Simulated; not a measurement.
# WI: a trial structure relaxed, part 2 of 3

Aim: relax WI from this start, caesium chloride type (Pm-3m, No. 221), and see where it ends.

DFT PBE, scalar-relativistic, plane waves, PAW. The steps go on from the part before.

## 4. A loose first relaxation (candidate A)

input.yaml

```yaml
crystal:
  lattice:
    - [3.3852685622, 0.0, 0.0]
    - [0.0, 3.3852685622, 0.0]
    - [0.0, 0.0, 3.3852685622]
  atoms:
    - { symbol: W, position: [0.0, 0.0, 0.0] }
    - { symbol: I, position: [0.5, 0.5, 0.5] }
basis:
  ecutwfc: 420
kpoints:
  mp_grid: { grid: [6, 6, 6] }
hamiltonian:
  xc: pbe
scf:
  occupations: { method: gaussian, width: 0.1 }
  lower_state_search: "off"
output:
  forces: true
  stress: true
  eigenvalues: true
relax:
  adjacent_minimum: "off"
  f_tol: 0.04
  max_steps: 70
  cell: { stress_tol: 0.4 }
```

Started as:

```console
> dft run input.yaml --threads 1 --pin off --max-ram 2560MiB --backend cpu --events-out ev --progress --plain --runs-dir out
```

Output:

```text
Warning: RAYON_NUM_THREADS=1 ignored (pool sized by the plan → 1); use --threads N
Engine: dft, aarch64-unknown-linux-gnu
Pseudopotentials: kind: paw
Pseudopotential: W, paw, valence charge 14, recommended cutoff 420 eV (normal), W.paw
Pseudopotential: I, paw, valence charge 17, recommended cutoff 420 eV (normal), I.paw
Functional definition: PBE
  parameter kappa = 0.804
  parameter beta = 0.06672455060314922
  exchange = pbe_x(kappa = kappa, mu = beta*pi^2/3)
  correlation = pbe_c(beta = beta)
Crystal: 2 atoms, lattice volume = 38.795 Å³
Basis set: ecut = 420 eV, 751 PW (Γ), exchange–correlation on 48×48×48 points (8 copies of the dense FFT grid, shifted against one another)
Bands: 20, of which v1, the nominal top of the filled ones, is band 16 counted from 1 (15 counted from 0)
Symmetry: 48 space group operations
Space group: Pm-3m (ITA 221), of the structure as read, at distance tolerance 3.4e-5 Å
k-points: 20 of 216
Non-local potential: W, projectors of the file, l = 0: 3, l = 1: 2, l = 2: 2, l = 3: 1
Non-local potential: I, projectors of the file, l = 0: 2, l = 1: 2, l = 2: 2, l = 3: 2
PAW form: soft (Blöchl's): semilocal exchange-correlation on the pseudo side does not see the compensation charge
PAW one-centre angular grid: W, 590 points (default); XC on 64 Gauss nodes
PAW one-centre angular grid: I, 590 points (default); XC on 64 Gauss nodes
Initial density: superposition of atomic densities (neutral atoms: chi_scale 0, normalization atom), corrected by the library's trained network
Initial wavefunctions: pseudopotential atomic-orbital guess
Functional: x = pbe(κ = 0.804, μ = 0.2195149727645171), c = pbe(β = 0.06672455060314922)
SCF iter   1: F=—  HF=-17894.368274 eV  |F-HF|=—  |Δ(HF+E_count)|=         —  Δρ=7.27e-3  dr2=1.51e-2  ethr=1.77e-3  ⟨swp⟩=6.3  Hψ=2094  notcnv=0
preconditioner: auto → Kerker (q_TF=auto, 2.628 Å⁻¹)  [metal: Δε(μ)=0.042 eV  Ē_g=8.752 eV  σ=0.100 eV  W_gap=0.23  n_scr=18 (ndim 8)  ℏωp=21.5 eV  f_vac=0.000  D(μ)=3.47/eV (n_scr^D=32)]
SCF iter   2: F=—  HF=-17894.366695 eV  |F-HF|=—  |Δ(HF+E_count)|=   1.58e-3  Δρ=4.41e-3  dr2=5.06e-3  ethr=4.86e-5  ⟨swp⟩=1.1  Hψ=562  notcnv=0
SCF iter   3: F=—  HF=-17894.366338 eV  |F-HF|=—  |Δ(HF+E_count)|=   3.57e-4  Δρ=7.01e-4  dr2=1.57e-4  ethr=1.63e-5  ⟨swp⟩=1.6  Hψ=419  notcnv=0
SCF iter   4: F=—  HF=-17894.366358 eV  |F-HF|=—  |Δ(HF+E_count)|=   2.02e-5  Δρ=2.31e-4  dr2=1.23e-5  ethr=5.05e-7  ⟨swp⟩=2.1  Hψ=518  notcnv=0
SCF iter   5: F=—  HF=-17894.366352 eV  |F-HF|=—  |Δ(HF+E_count)|=   5.93e-6  Δρ=3.58e-5  dr2=4.52e-7  ethr=3.96e-8  ⟨swp⟩=2.5  Hψ=567  notcnv=0
SCF iter   6: F=-17894.366352 eV  HF=-17894.366352 eV  |F-HF|=2.40e-8  |Δ(HF+E_count)|=   6.67e-8  Δρ=9.78e-6  dr2=3.26e-8  ethr=3.23e-10  ⟨swp⟩=7.5  Hψ=1967  notcnv=0
SCF 1 converged in 6 iterations: F = -17894.366352 eV  dr2 = 3.26e-8
relax step   1: F+E_penalty+E_count = -17894.36635201 eV  Δ(F+E_penalty+E_count) = +0.000e0 eV  max|allowed force component| = 4.996e-29 eV/Å  Δτ_max = 0.0000 Å  P = -1.608 GPa  Ω = 38.795 Å³  (6 SCF iters, dr2 threshold 1.00e-7 eV, accepted)
Crystal: 2 atoms, lattice volume = 37.458 Å³
Basis set: ecut = 420 eV, 739 PW (Γ), exchange–correlation on 48×48×48 points (8 copies of the dense FFT grid, shifted against one another)
Initial density: handed on by an earlier stage of this run
Initial wavefunctions: those handed on with the density
iter 1 solved again at ethr=2.67e-5 eV; its pass at ethr=3.10e-3 eV (dr2=8.29e-3 eV) is discarded
SCF iter   1: F=—  HF=-17894.361815 eV  |F-HF|=—  |Δ(HF+E_count)|=         —  Δρ=3.20e-3  dr2=8.42e-3  ethr=2.67e-5  ⟨swp⟩=1.9  Hψ=2351  notcnv=0
preconditioner: auto → none  [metal: Δε(μ)=0.052 eV  Ē_g=8.961 eV  σ=0.100 eV  W_gap=0.28  n_scr=6 (ndim 8)  ℏωp=21.9 eV  f_vac=0.000  D(μ)=2.75/eV (n_scr^D=26)]
SCF iter   2: F=—  HF=-17894.359904 eV  |F-HF|=—  |Δ(HF+E_count)|=   1.91e-3  Δρ=1.22e-3  dr2=1.05e-3  ethr=2.67e-5  ⟨swp⟩=2.0  Hψ=466  notcnv=0
SCF iter   3: F=—  HF=-17894.359646 eV  |F-HF|=—  |Δ(HF+E_count)|=   2.57e-4  Δρ=1.14e-4  dr2=4.30e-6  ethr=3.40e-6  ⟨swp⟩=2.0  Hψ=534  notcnv=0
SCF iter   4: F=—  HF=-17894.359649 eV  |F-HF|=—  |Δ(HF+E_count)|=   2.35e-6  Δρ=2.50e-5  dr2=8.73e-8  ethr=1.39e-8  ⟨swp⟩=2.0  Hψ=552  notcnv=0
iter 5 did not close the SCF: its close was put off for the readings that it lacked (scf_convergence_deferred on its scf_iter line)
SCF iter   5: F=-17894.359649 eV  HF=-17894.359649 eV  |F-HF|=4.75e-9  |Δ(HF+E_count)|=   1.12e-7  Δρ=3.64e-6  dr2=5.27e-9  ethr=2.82e-10  ⟨swp⟩=2.0  Hψ=592  notcnv=0
SCF iter   6: F=-17894.359649 eV  HF=-17894.359649 eV  |F-HF|=0.00e0  |Δ(HF+E_count)|=   2.17e-9  Δρ=4.65e-7  dr2=3.45e-11  ethr=1.70e-11  ⟨swp⟩=2.8  Hψ=1492  notcnv=0
SCF 2 converged in 6 iterations: F = -17894.359649 eV  dr2 = 3.45e-11
relax step   2: F+E_penalty+E_count = -17894.35964885 eV  Δ(F+E_penalty+E_count) = +6.703e-3 eV  max|allowed force component| = 3.550e-30 eV/Å  Δτ_max = 0.0000 Å  P = +3.559 GPa  Ω = 37.458 Å³  energy of the carried Pulay correction = +3.427e-4 eV  (6 SCF iters, dr2 threshold 2.00e-7 eV, rejected (line search))
Crystal: 2 atoms, lattice volume = 38.369 Å³
iter 1 solved again at ethr=1.36e-5 eV; its pass at ethr=3.10e-3 eV (dr2=4.21e-3 eV) is discarded
SCF iter   1: F=—  HF=-17894.369904 eV  |F-HF|=—  |Δ(HF+E_count)|=         —  Δρ=2.22e-3  dr2=4.27e-3  ethr=1.36e-5  ⟨swp⟩=1.9  Hψ=2360  notcnv=0
preconditioner: auto → none  [metal: Δε(μ)=0.047 eV  Ē_g=8.825 eV  σ=0.100 eV  W_gap=0.26  n_scr=6 (ndim 8)  ℏωp=21.6 eV  f_vac=0.000  D(μ)=3.21/eV (n_scr^D=32)]
SCF iter   2: F=—  HF=-17894.368962 eV  |F-HF|=—  |Δ(HF+E_count)|=   9.42e-4  Δρ=8.51e-4  dr2=5.52e-4  ethr=1.36e-5  ⟨swp⟩=1.9  Hψ=455  notcnv=0
SCF iter   3: F=—  HF=-17894.368830 eV  |F-HF|=—  |Δ(HF+E_count)|=   1.32e-4  Δρ=7.50e-5  dr2=1.80e-6  ethr=1.78e-6  ⟨swp⟩=2.0  Hψ=516  notcnv=0
SCF iter   4: F=—  HF=-17894.368821 eV  |F-HF|=—  |Δ(HF+E_count)|=   9.44e-6  Δρ=1.82e-5  dr2=4.92e-8  ethr=5.81e-9  ⟨swp⟩=2.1  Hψ=575  notcnv=0
SCF iter   5: F=—  HF=-17894.368821 eV  |F-HF|=—  |Δ(HF+E_count)|=   5.79e-8  Δρ=3.35e-6  dr2=4.54e-9  ethr=1.59e-10  ⟨swp⟩=2.2  Hψ=647  notcnv=0
SCF iter   6: F=-17894.368821 eV  HF=-17894.368821 eV  |F-HF|=1.46e-11  |Δ(HF+E_count)|=   1.68e-9  Δρ=3.95e-7  dr2=3.10e-11  ethr=4.13e-12  ⟨swp⟩=6.4  Hψ=1725  notcnv=0
SCF 3 converged in 6 iterations: F = -17894.368821 eV  dr2 = 3.10e-11
relax step   3: F+E_penalty+E_count = -17894.36882097 eV  Δ(F+E_penalty+E_count) = -2.469e-3 eV  max|allowed force component| = 6.574e-30 eV/Å  Δτ_max = 0.0000 Å  P = -0.135 GPa  Ω = 38.369 Å³  energy of the carried Pulay correction = +1.079e-4 eV  (6 SCF iters, accepted)
Initial wavefunctions: pseudopotential atomic-orbital guess (no wavefunctions were taken with the density)
iter 1 solved again at ethr=1.99e-8 eV; its pass at ethr=3.10e-3 eV (dr2=6.16e-6 eV) is discarded
SCF iter   1: F=—  HF=-17894.368737 eV  |F-HF|=—  |Δ(HF+E_count)|=         —  Δρ=1.45e-5  dr2=1.17e-8  ethr=1.99e-8  ⟨swp⟩=3.4  Hψ=3227  notcnv=0
preconditioner: auto → none  [metal: Δε(μ)=0.045 eV  Ē_g=8.809 eV  σ=0.100 eV  W_gap=0.25  n_scr=6 (ndim 8)  ℏωp=21.6 eV  f_vac=0.000  D(μ)=3.22/eV (n_scr^D=32)]
SCF iter   2: F=—  HF=-17894.368735 eV  |F-HF|=—  |Δ(HF+E_count)|=   1.87e-6  Δρ=7.07e-6  dr2=2.55e-9  ethr=3.79e-11  ⟨swp⟩=2.5  Hψ=726  notcnv=0
iter 3 did not close the SCF: its close was put off for the readings that it lacked (scf_convergence_deferred on its scf_iter line)
SCF iter   3: F=-17894.368735 eV  HF=-17894.368735 eV  |F-HF|=2.55e-11  |Δ(HF+E_count)|=   1.18e-9  Δρ=5.51e-7  dr2=4.39e-11  ethr=8.23e-12  ⟨swp⟩=2.0  Hψ=698  notcnv=0
iter 4 did not close the SCF: its close was put off for the readings that it lacked (scf_convergence_deferred on its scf_iter line)
SCF iter   4: F=-17894.368735 eV  HF=-17894.368735 eV  |F-HF|=7.28e-12  |Δ(HF+E_count)|=  3.64e-12  Δρ=1.39e-7  dr2=2.80e-12  ethr=1.00e-12  ⟨swp⟩=1.1  Hψ=412  notcnv=0
iter 5 did not close the SCF: its close was put off for the readings that it lacked (scf_convergence_deferred on its scf_iter line)
SCF iter   5: F=-17894.368735 eV  HF=-17894.368735 eV  |F-HF|=3.64e-12  |Δ(HF+E_count)|=    0.00e0  Δρ=4.48e-8  dr2=1.44e-13  ethr=1.00e-12  ⟨swp⟩=1.0  Hψ=400  notcnv=0
iter 6 did not close the SCF: its close was put off for the readings that it lacked (scf_convergence_deferred on its scf_iter line)
SCF iter   6: F=-17894.368735 eV  HF=-17894.368735 eV  |F-HF|=0.00e0  |Δ(HF+E_count)|=  3.64e-12  Δρ=1.23e-8  dr2=9.23e-15  ethr=1.00e-12  ⟨swp⟩=1.0  Hψ=400  notcnv=0
SCF iter   7: F=-17894.368735 eV  HF=-17894.368735 eV  |F-HF|=1.09e-11  |Δ(HF+E_count)|=  7.28e-12  Δρ=1.81e-9  dr2=4.43e-16  ethr=1.00e-12  ⟨swp⟩=3.4  Hψ=1188  notcnv=0
SCF 4 converged in 7 iterations: F = -17894.368735 eV  dr2 = 4.43e-16
relax step   4: F+E_penalty+E_count = -17894.36873507 eV  Δ(F+E_penalty+E_count) = +8.590e-5 eV  max|allowed force component| = 1.381e-30 eV/Å  Δτ_max = 0.0000 Å  P = -0.134 GPa  Ω = 38.369 Å³  stress off target by 1.34e-1 GPa  SCF on the basis re-selected at this cell (its energy is not comparable with the rows above)  (7 SCF iters)
basis re-selected at this cell: Δ(F+E_penalty+E_count) = +8.590e-5 eV, ΔP = +0.001 GPa vs the last step (what re-selecting the basis moved, of the pressure what is left beyond the Pulay correction that the steps carried, after the strain that the cell walked since its last selection, with what the two solves' SCF thresholds leave and, on support functions, any second-order correction that the steps lacked; it is no measure of the basis error at this ecutwfc). This SCF's stress stands 1.34e-1 GPa from its target on what of the cell is left free (relax.cell.stress_tol is 4.00e-1 GPa) and its largest allowed force component is 1.38e-30 eV/Å (relax.f_tol is 4.00e-2 eV/Å): within both
SCF converged after 7 iterations
Free energy (F): -17894.368735 eV
Harris-Foulkes:  -17894.368735 eV  (|F-HF|=1.09e-11)
Internal energy: -17894.352644 eV  (E = F + TS)
E sigma→0 (E₀):  -17894.360690 eV
Entropy (-TS):   -0.016091 eV (-8.045 meV/atom)
Fermi energy:    19.668790 eV
--- Per-component energies (eV) ---
  E_band       = -325.909441
  E_kinetic    = 643.529850
  E_local      = -1874.178801  (includes V_loc(G=0)·N_el)
  E_nonlocal   = -88.032294
  E_hartree    = 951.712699
  E_xc         = -395.517663
  E_vxc        = -368.469306  (∫ρ·V_xc dr)
  E_paw        = -13379.542299  (= ΣΔE_a)
  E_vpaw       = -542.184237  (= ΣTr[D̂ρ^β])
  E_aug_tail   = -0.000050  (compensation charges beyond the density's cutoff)
  E_ewald      = -3752.324086
  E_smearing   = -0.016091  (= −TS)
  E_closure    = 0.000000  (closes the sum)
  Σ components = -17894.368735   (vs F -17894.368735, Δ=0.00e0)
--- Forces (eV/Å), atoms counted from 1 ---
  atom   1  W      0.00000000     0.00000000     0.00000000
  atom   2  I      0.00000000     0.00000000    -0.00000000
  max |Σ_I F_I| component: 2.63e-30 eV/Å
--- Stress (GPa, compression-positive) ---
       -0.134433       0.000000       0.000000
        0.000000      -0.134433       0.000000
        0.000000       0.000000      -0.134433
  P = ⅓ Tr σ = -0.1344 GPa (-1.344 kbar)
--- Band table (eV; the first three rows and the last of 20) ---
  k-point 0: bands = ["-54.5977", "-28.1501", "-28.1501", "-28.1226", "-28.1226", "-28.1226", "-18.8336", "-18.8336", "-18.8336", "2.1543", "16.0001", "16.0001", "16.0585", "16.0585", "16.0585", "19.8219", "19.9590", "19.9590", "19.9590", "27.1425"]
  k-point 1: bands = ["-54.5968", "-28.1500", "-28.1463", "-28.1238", "-28.1238", "-28.1225", "-18.8654", "-18.8301", "-18.8301", "2.4577", "13.3743", "15.7471", "15.7471", "16.1850", "17.5079", "20.0099", "20.5032", "20.5032", "21.4825", "25.7724"]
  k-point 2: bands = ["-54.5950", "-28.1498", "-28.1386", "-28.1261", "-28.1261", "-28.1223", "-18.9283", "-18.8230", "-18.8230", "3.2058", "10.7677", "15.2355", "15.2355", "16.6192", "19.4250", "20.1153", "21.8052", "21.8052", "23.0878", "23.9275"]
  k-point 19: bands = ["-54.5872", "-28.1317", "-28.1317", "-28.1317", "-28.1264", "-28.1264", "-18.9209", "-18.9209", "-18.9209", "5.6873", "11.3726", "11.3726", "11.3726", "20.3227", "20.3227", "20.3227", "21.7690", "21.7690", "23.4233", "23.4745"]
--- Relaxed structure (3 steps of the walk, 2 accepted, 1 SCFs on fresh bases) ---
  F+E_penalty+E_count = -17894.36873507 eV   max|allowed force component| = 1.381e-30 eV/Å   (the final SCF, on the basis selected at the relaxed cell)
  cell:  # Å, volume = 38.3690 Å³
    - [3.3728233157155363, 1.2839532962581572e-34, 0.0]
    - [-3.851859888774472e-34, 3.3728233157155363, 1.2839532962581572e-34]
    - [1.2839532962581572e-34, 1.2839532962581572e-34, 3.3728233157155363]
  atoms:
    - { symbol: W, position: [-1.463023860841312e-98, 1.077969054388508e-48, 2.155938108777016e-48] }
    - { symbol: I, position: [0.5, 0.5, 0.5] }
```

Wall time 5 s (1 thread of Arm Neoverse V1, shared host); peak memory 0.3 GiB.

The steps of the relaxation:

| step | energy from step 1 (eV/cell) | largest force component (eV/Å) | pressure (GPa) | volume (Å³) |
| --- | --- | --- | --- | --- |
| 1 | 0.0000 | 0.0000 | -1.61 | 38.80 |
| 2 | 0.0067 | 0.0000 | 3.56 | 37.46 |
| 3 | -0.0025 | 0.0000 | -0.14 | 38.37 |
| 4 | -0.0024 | 0.0000 | -0.13 | 38.37 |

Step 1 is the start. Step 4 repeats the geometry before it on a plane-wave basis chosen anew for that cell, so its energy need not be comparable with the rows above. Step 2 was tried and not accepted.

|  | before | after | change |
| --- | --- | --- | --- |
| a (Å) | 3.385 | 3.373 | -0.4 % |
| b (Å) | 3.385 | 3.373 | -0.4 % |
| c (Å) | 3.385 | 3.373 | -0.4 % |
| volume (Å³/atom) | 19.40 | 19.18 | -1.1 % |
| shortest distance (Å) | 2.932 | 2.921 | -0.4 % |
| space group (0.01 Å) | Pm-3m | Pm-3m | same |

Forces and stress were held to the start's 48 operations: a distortion of lower symmetry was not tested.

## 5. Relaxing cell and atoms (candidate A)

input.yaml

```yaml
crystal:
  lattice:
    - [3.3728233157, 0.0, 0.0]
    - [0.0, 3.3728233157, 0.0]
    - [0.0, 0.0, 3.3728233157]
  atoms:
    - { symbol: W, position: [0.0, 0.0, 0.0] }
    - { symbol: I, position: [0.5, 0.5, 0.5] }
basis:
  ecutwfc: 420
kpoints:
  mp_grid: { grid: [16, 16, 16] }
hamiltonian:
  xc: pbe
scf:
  occupations: { method: gaussian, width: 0.1 }
output:
  forces: true
  stress: true
  eigenvalues: true
relax:
  adjacent_minimum: "off"
  f_tol: 0.01
  max_steps: 80
  cell: { stress_tol: 0.05 }
```

Started as:

```console
> dft run input.yaml --threads 1 --pin off --max-ram 2560MiB --backend cpu --events-out ev --progress --plain --runs-dir out
```

Output, cut to the lines that bear on the results:

```text
Warning: RAYON_NUM_THREADS=1 ignored (pool sized by the plan → 1); use --threads N
[...]
[... 4 set-up lines as earlier in the session ...]
[...]
Crystal: 2 atoms, lattice volume = 38.369 Å³
[...]
  F+E_penalty+E_count = -17894.40337824 eV   max|allowed force component| = 9.992e-30 eV/Å   (the final SCF, on the basis selected at the relaxed cell)
  cell:  # Å, volume = 38.4183 Å³
    - [3.374266476700657, -3.209883240645393e-35, 4.814824860968089e-35]
    - [-3.209883240645393e-35, 3.374266476700657, 0.0]
    - [1.1234591342258874e-34, 0.0, 3.374266476700657]
  atoms:
    - { symbol: W, position: [-3.462229150382652e-47, 2.1638932189891574e-48, 4.327786437978315e-48] }
    - { symbol: I, position: [0.5000000000000001, 0.5000000000000001, 0.5000000000000001] }
```

Run time: 29 s. Hardware: 1 thread of Arm Neoverse V1, shared host; peak memory 0.4 GiB.

Step by step:

```
step  E - E(step 1) (eV/cell)  largest force component (eV/Å)  pressure (GPa)  volume (Å³)
   1                   0.0000                          0.0000            0.19        38.37
   2                   0.0001                          0.0000           -0.41        38.53
   3                   0.0000                          0.0000            0.00        38.42
   4                   0.0000                          0.0000            0.00        38.42
```

Step 1 is the start. Step 4 repeats the geometry before it on a plane-wave basis chosen anew for that cell, so its energy need not be comparable with the rows above. Step 2 was tried and not accepted.

|  | before | after | change |
| --- | --- | --- | --- |
| a (Å) | 3.373 | 3.374 | 0.0 % |
| b (Å) | 3.373 | 3.374 | 0.0 % |
| c (Å) | 3.373 | 3.374 | 0.0 % |
| volume (Å³/atom) | 19.18 | 19.21 | +0.1 % |
| shortest distance (Å) | 2.921 | 2.922 | 0.0 % |
| space group (0.01 Å) | Pm-3m | Pm-3m | same |

The run keeps the 48 symmetry operations of the start, so it could not have lowered the symmetry.

## 6. Stability test: the unmoved cell on a coarse mesh (candidate A)

input.yaml

```yaml
crystal:
  lattice:
    - [0.0, -3.3742664767, 0.0]
    - [-6.7485329534, 0.0, 0.0]
    - [0.0, 0.0, -6.7485329534]
  atoms:
    - { symbol: W, position: [1.0, 0.5, 1.0] }
    - { symbol: W, position: [1.0, 0.5, 0.5] }
    - { symbol: W, position: [1.0, 1.0, 1.0] }
    - { symbol: W, position: [1.0, 1.0, 0.5] }
    - { symbol: I, position: [0.5, 0.75, 0.75] }
    - { symbol: I, position: [0.5, 0.75, 0.25] }
    - { symbol: I, position: [0.5, 0.25, 0.75] }
    - { symbol: I, position: [0.5, 0.25, 0.25] }
basis:
  ecutwfc: 420
kpoints:
  mp_grid: { grid: [8, 4, 4] }
hamiltonian:
  xc: pbe
scf:
  occupations: { method: gaussian, width: 0.1 }
output:
  forces: true
  stress: true
  eigenvalues: true
```

Started as:

```console
> dft run input.yaml --threads 1 --pin off --max-ram 2560MiB --backend cpu --events-out ev --progress --plain --runs-dir out
```

Output, cut to the lines that bear on the results:

```text
[...]
SCF converged after 6 iterations
Free energy (F): -71577.583700 eV
[...]
E sigma→0 (E₀):  -71577.551499 eV
Entropy (-TS):   -0.064401 eV (-8.050 meV/atom)
Fermi energy:    19.620929 eV
[...]
--- Forces (eV/Å), atoms counted from 1 ---
  atom   1  W      0.00000000    -0.00000000    -0.00000000
  atom   2  W     -0.00000000     0.00000000    -0.00000000
  atom   3  W     -0.00000000     0.00000000    -0.00000000
[...]
  atom   5  I     -0.00000000     0.00000000    -0.00000000
  atom   6  I     -0.00000000     0.00000000     0.00000000
  atom   7  I     -0.00000000     0.00000000     0.00000000
  atom   8  I     -0.00000000    -0.00000000    -0.00000000
[...]
--- Stress (GPa, compression-positive) ---
        0.249329       0.000000       0.000000
       -0.000000       0.249328       0.000000
       -0.000000      -0.000000       0.249329
  P = ⅓ Tr σ = 0.2493 GPa (2.493 kbar)
--- Band table (eV; the first three rows and the last of 30) ---
[...]
```

Wall time 20 s (1 thread of Arm Neoverse V1, shared host); peak memory 0.55 GiB.

The cell is 4 times the relaxed one, so that distortions of longer period can show.

[end of part 2 of 3]
